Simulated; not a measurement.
# YbAsIr: a trial structure relaxed, part 3 of 3

Where does this trial cell of YbAsIr go when cell and atoms are let free?

DFT PBE, scalar-relativistic, plane waves, PAW. Earlier steps stand in the parts before.

## (4) Another rough relaxation

The end of the coarse run is made exact in the group found at a tolerance of 0.06 Å and reduced to its primitive cell.

File input.yaml:

```yaml
crystal:
  lattice:
    - [3.5948737902, 0.0, 0.0]
    - [0.0, 3.5948737902, 0.0]
    - [0.0, 0.0, 5.4431142338]
  atoms:
    - { symbol: Yb, position: [0.5, 0.5, 0.5] }
    - { symbol: As, position: [0.0, 0.0, 0.0] }
    - { symbol: Ir, position: [0.5, 0.5, 0.0] }
basis:
  ecutwfc: 420
kpoints:
  mp_grid: { grid: [6, 6, 4] }
hamiltonian:
  xc: pbe
scf:
  occupations: { method: gaussian, width: 0.1 }
  lower_state_search: "off"
output:
  forces: true
  stress: true
  eigenvalues: true
relax:
  adjacent_minimum: "off"
  f_tol: 0.04
  max_steps: 70
  cell: { stress_tol: 0.4 }
```

On the command line:

```sh
$ dft run input.yaml --threads 1 --pin off --max-ram 2048MiB --backend cpu --events-out ev --progress --plain --runs-dir out
```

The log of the run, cut to the lines that bear on the results:

```text
[...]
relax step   3: F+E_penalty+E_count = -30586.49763898 eV  Δ(F+E_penalty+E_count) = -7.737e-5 eV  max|allowed force component| = 3.819e-29 eV/Å  Δτ_max = 0.0000 Å  P = -0.098 GPa  Ω = 70.621 Å³  stress off target by 1.16e-1 GPa  SCF on the basis re-selected at this cell (its energy is not [...]
SCF converged after 6 iterations
Free energy (F): -30586.497639 eV
[...]
E sigma→0 (E₀):  -30586.488715 eV
[...]
  F+E_penalty+E_count = -30586.49763898 eV   max|allowed force component| = 3.819e-29 eV/Å   (the final SCF, on the basis selected at the relaxed cell)
  cell:  # Å, volume = 70.6215 Å³
    - [3.596616003847055, 0.0, 0.0]
    - [0.0, 3.596616003847055, 0.0]
    - [0.0, 0.0, 5.459448358134771]
  atoms:
    - { symbol: Yb, position: [0.5, 0.5, 0.4999999999999999] }
    - { symbol: As, position: [-8.719782070619984e-38, -8.719782070619984e-38, 0.0] }
    - { symbol: Ir, position: [0.5, 0.5, 0.0] }
```

It took 18 s on 1 thread of Arm Neoverse V1, shared host; peak memory 0.4 GiB.

## (5) Spin check on a coarse mesh

File input.yaml:

```yaml
crystal:
  lattice:
    - [3.5966160038, 0.0, 0.0]
    - [0.0, 3.5966160038, 0.0]
    - [0.0, 0.0, 5.4594483581]
  atoms:
    - { symbol: Yb, position: [0.5, 0.5, 0.5], spin: 1.0 }
    - { symbol: As, position: [0.0, 0.0, 0.0] }
    - { symbol: Ir, position: [0.5, 0.5, 0.0], spin: 1.0 }
basis:
  ecutwfc: 420
kpoints:
  mp_grid: { grid: [6, 6, 4] }
hamiltonian:
  xc: pbe
scf:
  occupations: { method: gaussian, width: 0.1 }
  lower_state_search: "off"
output:
  forces: true
  stress: true
  eigenvalues: true
  populations: true
magnetization:
  spin_polarized: true
```

On the command line:

```sh
$ dft run input.yaml --threads 1 --pin off --max-ram 2048MiB --backend cpu --events-out ev --progress --plain --runs-dir out
```

The log of the run, cut to the lines that bear on the results:

```text
[...]
SCF converged after 36 iterations
Magnetization: 0.0000 μB (28.0000 up, 28.0000 down)
Absolute magnetization: 0.0000 μB (∫|ρ↑−ρ↓|, with the PAW one-centre terms)
Spin contamination: 0.0000 ħ² per cell (⟨S²⟩ above its minimum at these occupations)
Per-site moments (μB) at R_I (Å): [(2.1456728704006094e-6, 1.1260112238581252), (2.500449181527835e-6, 1.0490665208145546), (5.4853235739013825e-6, 1.0490665208145546)]
[...]
--- Stress (GPa, compression-positive) ---
       -0.116082       0.000000       0.000000
        0.000000      -0.116082       0.000000
        0.000000       0.000000      -0.063060
  P = ⅓ Tr σ = -0.0984 GPa (-0.984 kbar)
--- Band table (eV; the first three rows and the last of 60) ---
[...]
--- Löwdin populations: 3 sites ---
  site symbol       q [e]    m [muB]
     0     Yb     24.0692    -0.0000
     1     As     15.0018     0.0000
     2     Ir     16.7775     0.0000
  spilling = 0.002707 (of n_electrons = 56.000000)
```

Wall time 35 s (1 thread of Arm Neoverse V1, shared host); peak memory 0.42 GiB.

Site by site:

```
atom  Löwdin electrons
 Yb1             24.07
 As2             15.00
 Ir3             16.78
```

The Löwdin counts miss 0.15 of the 56 electrons, which the atomic orbitals do not span, so they are no charges.

The same cell is solved with trial moments on Ir and Yb. The largest site moment that stays is 0.00 μB and the cell's total 0.00 μB. The workflow keeps spin only above 0.25 μB on a site, so the next run goes without spin.

## (6) Full relaxation

The end of the coarse run is made exact in the group found at a tolerance of 0.06 Å and reduced to its primitive cell.

File input.yaml:

```yaml
crystal:
  lattice:
    - [3.5966160038, 0.0, 0.0]
    - [0.0, 3.5966160038, 0.0]
    - [0.0, 0.0, 5.4594483581]
  atoms:
    - { symbol: Yb, position: [0.5, 0.5, 0.5] }
    - { symbol: As, position: [0.0, 0.0, 0.0] }
    - { symbol: Ir, position: [0.5, 0.5, 0.0] }
basis:
  ecutwfc: 420
kpoints:
  mp_grid: { grid: [14, 14, 8] }
hamiltonian:
  xc: pbe
scf:
  occupations: { method: gaussian, width: 0.1 }
output:
  forces: true
  stress: true
  eigenvalues: true
relax:
  adjacent_minimum: "off"
  f_tol: 0.01
  max_steps: 80
  cell: { stress_tol: 0.05 }
```

On the command line:

```sh
$ dft run input.yaml --threads 1 --pin off --max-ram 2048MiB --backend cpu --events-out ev --progress --plain --runs-dir out
```

The log of the run, cut to the lines that bear on the results:

```text
Warning: RAYON_NUM_THREADS=1 ignored (pool sized by the plan → 1); use --threads N
[...]
Pseudopotentials: kind: paw
Pseudopotential: Yb, paw, valence charge 24, recommended cutoff 420 eV (normal), Yb.paw
Pseudopotential: As, paw, valence charge 15, recommended cutoff 420 eV (normal), As.paw
Pseudopotential: Ir, paw, valence charge 17, recommended cutoff 420 eV (normal), Ir.paw
Functional definition: PBE
[...]
Crystal: 3 atoms, lattice volume = 70.621 Å³
[...]
  F+E_penalty+E_count = -30586.51556899 eV   max|allowed force component| = 1.696e-29 eV/Å   (the final SCF, on the basis selected at the relaxed cell)
  cell:  # Å, volume = 70.4064 Å³
    - [3.583286224166217, -4.189500671386782e-35, 0.0]
    - [-4.189500671386782e-35, 3.583286224166217, 0.0]
    - [0.0, 0.0, 5.483393731219089]
  atoms:
    - { symbol: Yb, position: [0.5, 0.5, 0.49999999999999994] }
    - { symbol: As, position: [4.8109881137775946e-36, -6.275201887535995e-37, 0.0] }
    - { symbol: Ir, position: [0.5, 0.5, 0.0] }
```

Run time: 2.3 min. Hardware: 1 thread of Arm Neoverse V1, shared host; peak memory 0.61 GiB.

Step by step:

```
step  E - E(step 1) (eV/cell)  largest force component (eV/Å)  pressure (GPa)  volume (Å³)
   1                   0.0000                          0.0000           -0.35        70.62
   2                  -0.0017                          0.0000            0.20        70.24
   3                  -0.0017                          0.0000           -0.10        70.49
   4                  -0.0018                          0.0000            0.00        70.41
   5                  -0.0017                          0.0000            0.00        70.41
```

Step 1 is the start. Step 5 repeats the geometry before it on a plane-wave basis chosen anew for that cell, so its energy need not be comparable with the rows above.

|  | before | after | change |
| --- | --- | --- | --- |
| a (Å) | 3.597 | 3.583 | -0.4 % |
| b (Å) | 3.597 | 3.583 | -0.4 % |
| c (Å) | 5.459 | 5.483 | +0.4 % |
| volume (Å³/atom) | 23.54 | 23.47 | -0.3 % |
| shortest distance (Å) | 2.543 | 2.534 | -0.4 % |
| space group (0.01 Å) | P4/mmm | P4/mmm | same |

Forces and stress were held to the start's 16 operations: a distortion of lower symmetry was not tested.

## (7) Summary of results

The summary covers parts 1 to 3. Changes of volume or cell count from the first structure of part 1.

| quantity | value |
| --- | --- |
| symmetry at the end (tolerance 0.05 Å) | space group P4/mmm (No. 123) |
| conventional cell | a = 3.583 Å, b = 3.583 Å, c = 5.483 Å, α = 90.00°, β = 90.00°, γ = 90.00° |
| volume | 23.47 Å³/atom |
| energy over the elements | -0.01 eV/atom |
| gap on the mesh | none (metal) |

**Reading.** The space group P4/mmm (No. 123) is kept, and the volume per atom grows by 1.5 % from the first guess. The formation energy of this structure is too near zero to say whether it is bound against the elements. No finished test with a distortion of lower symmetry is shown, so the end may be a saddle point. Spin-orbit coupling is left out for Ir, Yb. Where the f shell of Ce or Yb is open, it has no Hubbard U here, which places its levels poorly. Other magnetic orders were not searched.
